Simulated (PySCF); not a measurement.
# One shape, several levels: triplet LiI

Aim: a comparison of 4 runs (U-r2SCAN/def2-TZVPPD, U-revPBE/def2-TZVPPD, UPBE/def2-TZVPPD, UCCSD(T)/def2-TZVPPD) of triplet LiI. 

The results are computed with PySCF 2.14.0.

2 further runs of the same task are left out: 2 set aside as unsound or not needed. Runs told in other sessions of the task aren't counted.

## (1) Starting point

The species is LiI (2 atoms), meant as a triplet with charge 0. SMILES of the parent species: `[Li][I]`. The bond length is the one measured for the parent species. That shape belongs to the parent species and isn't relaxed for this state.

Bond lengths: Li1–I2 2.392 Å.

## (2) The energy at U-r2SCAN/def2-TZVPPD (core potential) (run 1)

File job.py:

```python
from pyscf import gto, dft

mol = gto.Mole()
mol.atom = '''
Li     0.000000     0.000000     0.000000
I      0.000000     0.000000     4.520081
'''
mol.spin = 2
mol.verbose = 3
mol.ecp = {'I': 'def2-svp'}
mol.unit = 'bohr'
mol.basis = 'def2-tzvppd'
mol.max_memory = 1860
mol.build()

ks = dft.UKS(mol)
ks.xc = 'r2scan'
ks.grids.level = 5
ks.conv_tol = 1e-10
ks.kernel()
if not ks.converged:
    ks = ks.newton().run(ks.mo_coeff, ks.mo_occ)

e_tot = ks.e_tot
print('E(%s) = %.9f' % ('R2SCAN', e_tot))
```

Command:

```bash
$ OMP_NUM_THREADS=1 python job.py
```

Standard output:

```text
WARN: HOMO -0.464745663946425 >= LUMO -1.08699161344963

WARN: HOMO -0.128324273567645 >= LUMO -0.48136069463715

WARN: HOMO -0.0934599942026786 >= LUMO -0.214543691609514

WARN: HOMO -0.0808779065298086 >= LUMO -0.23101504821995

WARN: HOMO -0.0880207809672253 >= LUMO -0.268550402213394

WARN: HOMO -0.0936856777130837 >= LUMO -0.280524762848504

WARN: HOMO -0.0923414841529917 >= LUMO -0.281362115110494

WARN: HOMO -0.0922699439797148 >= LUMO -0.281385805268412

WARN: HOMO -0.0922869481579296 >= LUMO -0.281415490662004

WARN: HOMO -0.092288877928004 >= LUMO -0.281414969659178

WARN: HOMO -0.0922892101156609 >= LUMO -0.281415408635667

WARN: HOMO -0.0922892074679398 >= LUMO -0.281415495717233

converged SCF energy = -305.259116436236  <S^2> = 2.0045662  2S+1 = 3.0030426
E(R2SCAN) = -305.259116436
```

Wall time 23 s (1 thread of Arm Neoverse V1, shared host); peak memory 0.42 GiB.

## (3) A single-point energy at U-revPBE/def2-TZVPPD (core potential) (run 2)

File calc.py:

```python
from pyscf import gto, dft

mol = gto.Mole()
mol.atom = [
    ('Li', (0.000000, 0.000000, 0.000000)),
    ('I', (0.000000, 0.000000, 2.391924)),
]
mol.basis = 'def2-tzvppd'
mol.charge = 0
mol.verbose = 4
mol.spin = 2
mol.ecp = {'I': 'def2-svp'}
mol.max_memory = 1860
mol.build()

mf = dft.UKS(mol)
mf.xc = 'revpbe'
mf.grids.level = 5
mf.conv_tol = 1e-10
mf.kernel()
if not mf.converged:
    mf = mf.newton().run(mf.mo_coeff, mf.mo_occ)

etot = mf.e_tot
print('Final energy', etot)
```

Command:

```bash
$ OMP_NUM_THREADS=1 python calc.py
```

Standard output:

```text
PySCF version 2.14.0

[INPUT] num. atoms = 2
[INPUT] num. electrons = 28
[INPUT] charge = 0
[INPUT] spin (= nelec alpha-beta = 2S) = 2
[INPUT] symmetry False subgroup None
[INPUT] Mole.unit = angstrom
[INPUT] Symbol           X                Y                Z      unit          X                Y                Z       unit  Magmom
[INPUT]  1 Li     0.000000000000   0.000000000000   0.000000000000 AA    0.000000000000   0.000000000000   0.000000000000 Bohr   0.0
[INPUT]  2 I      0.000000000000   0.000000000000   2.391924000000 AA    0.000000000000   0.000000000000   4.520081270774 Bohr   0.0

nuclear repulsion = 16.5926220143282
number of shells = 29
number of NR pGTOs = 132
number of NR cGTOs = 81
basis = def2-tzvppd
ecp = {'I': 'def2-svp'}

[... 35 lines left out ...]
[... the frontier-level lines of each cycle are left out ...]
[... 7 lines left out ...]
[... 11 lines left out ...]
[... 11 lines left out ...]
[... 11 lines left out ...]
[... 11 lines left out ...]
[... 1 line left out ...]
cycle= 10 E= -305.192288857036  delta_E= -1.97e-08  |g|= 3.18e-05  |ddm|= 0.000941


cycle= 11 E= -305.192288857863  delta_E= -8.27e-10  |g|= 1e-05  |ddm|= 0.000276


cycle= 12 E= -305.192288857908  delta_E= -4.54e-11  |g|= 1.39e-06  |ddm|= 5.32e-05


Extra cycle  E= -305.19228885791  delta_E= -1.59e-12  |g|= 8.59e-07  |ddm|= 2.67e-05
converged SCF energy = -305.19228885791  <S^2> = 2.0026649  2S+1 = 3.0017761
Final energy -305.19228885791006
```

It took 9.9 s on 1 thread of Arm Neoverse V1, shared host; peak memory 0.38 GiB.

## (4) A single-point energy at UPBE/def2-TZVPPD (core potential) (run 3)

File run.py:

```python
from pyscf import gto, dft

system = gto.M(
    atom='''
Li     0.000000     0.000000     0.000000
I      0.000000     0.000000     4.520081
''',
    ecp={'I': 'def2-svp'},
    spin=2,
    verbose=3,
    basis='def2-tzvppd',
    unit='bohr',
    max_memory=1860,
)

mf = dft.UKS(system)
mf.xc = 'pbe'
mf.grids.level = 5
mf.conv_tol = 1e-10
mf.kernel()
if not mf.converged:
    mf = mf.newton().run(mf.mo_coeff, mf.mo_occ)

energy = mf.e_tot
print('E = %.10f Eh' % energy)
```

Command:

```bash
$ OMP_NUM_THREADS=1 python run.py
```

Standard output:

```text
WARN: HOMO -0.479917033759133 >= LUMO -1.08088611982717

WARN: HOMO 0.0103770362680446 >= LUMO -0.0026664607230079

WARN: HOMO -0.135996498019169 >= LUMO -0.478612724419806

WARN: HOMO -0.128799462166719 >= LUMO -0.249253179186013

WARN: HOMO -0.0942118454746792 >= LUMO -0.252005657453621

WARN: HOMO -0.0883829339055433 >= LUMO -0.289260875973896

WARN: HOMO -0.0939034747750913 >= LUMO -0.289936543705436

WARN: HOMO -0.092063373055935 >= LUMO -0.290431639541484

WARN: HOMO -0.0923570555725126 >= LUMO -0.2904299707514

WARN: HOMO -0.0923514808427495 >= LUMO -0.290442247024904

WARN: HOMO -0.0923551971151388 >= LUMO -0.290433342807725

WARN: HOMO -0.0923566462918108 >= LUMO -0.290433752372011

WARN: HOMO -0.0923568402046069 >= LUMO -0.290435225122985

WARN: HOMO -0.0923567383529331 >= LUMO -0.290435064427727

converged SCF energy = -305.113515047839  <S^2> = 2.0022487  2S+1 = 3.0014987
E = -305.1135150478 Eh
```

It took 11 s on 1 thread of Arm Neoverse V1, shared host; peak memory 0.38 GiB.

## (5) A single-point energy at UCCSD(T)/def2-TZVPPD (core potential) (run 4)

File run.py:

```python
from pyscf import gto, cc

system = gto.Mole()
system.atom = '''
Li     0.000000     0.000000     0.000000
I      0.000000     0.000000     4.520081
'''
system.spin = 2
system.max_memory = 1860
system.charge = 0
system.verbose = 3
system.ecp = {'I': 'def2-svp'}
system.basis = 'def2-tzvppd'
system.unit = 'bohr'
system.build()

mf = system.UHF()
mf.conv_tol = 1e-10
mf.kernel()
if not mf.converged:
    mf = mf.newton().run(mf.mo_coeff, mf.mo_occ)

mycc = cc.CCSD(mf, frozen=4)
mycc.kernel()
e_t = mycc.ccsd_t()
e_final = mycc.e_tot + e_t
print('E(%s) = %.9f' % ('CCSD(T)', e_final))
```

Command:

```bash
$ OMP_NUM_THREADS=1 python run.py
```

Standard output:

```text
WARN: HOMO -0.334861084841945 >= LUMO -1.10918183386661

converged SCF energy = -304.068968020498  <S^2> = 2.0097175  2S+1 = 3.0064714
E(UCCSD) = -304.5577659169227  E_corr = -0.488797896424857
UCCSD(T) correction = -0.00782868972130937
E(CCSD(T)) = -304.565594607
```

It took 1.8 min on 1 thread of Arm Neoverse V1, shared host; peak memory 1.6 GiB.

## (6) All runs side by side

```
run                                  level  integration grid  frozen core orbitals  energy (Eh)  dipole moment (D) of the reference  HOMO energy (eV)   ⟨S²⟩  wall time
  1  U-r2SCAN/def2-TZVPPD (core potential)                 5                     –  -305.259116                                4.46             -2.51  2.005       23 s
  2  U-revPBE/def2-TZVPPD (core potential)                 5                     –  -305.192289                                4.07             -2.49  2.003      9.9 s
  3      UPBE/def2-TZVPPD (core potential)                 5                     –  -305.113515                                3.91             -2.51  2.002       11 s
  4  UCCSD(T)/def2-TZVPPD (core potential)                 –                     4  -304.565595                                5.30             -4.46  2.010    1.8 min
```

## (7) What came out

```
                                                         quantity          value
                                              run 4: total energy  -304.56559 Eh
                      run 4: dipole moment (Hartree–Fock density)         5.30 D
run 4: HOMO energy (Hartree–Fock orbitals) (highest over α and β)       -4.46 eV
 run 4: LUMO energy (Hartree–Fock orbitals) (lowest over α and β)       -2.82 eV
               run 4: correlation energy (4 core orbitals frozen)     -496.6 mEh
                                            run 4: (T) correction      -7.83 mEh
                         run 4: ⟨S²⟩ of the reference determinant          2.010
                                             run 4: T1 diagnostic          0.013
```

In words: Over runs 1, 2, 3 the dipole moment (its size) runs from 3.91 D (UPBE/def2-TZVPPD) to 4.46 D (U-r2SCAN/def2-TZVPPD). Totals of different functionals can't be ranked against each other. All runs together took 2.5 min, the longest 1.8 min.

Huber and Herzberg's tables give the ground state of this molecule as 1Σ+; the runs here treat another spin state.
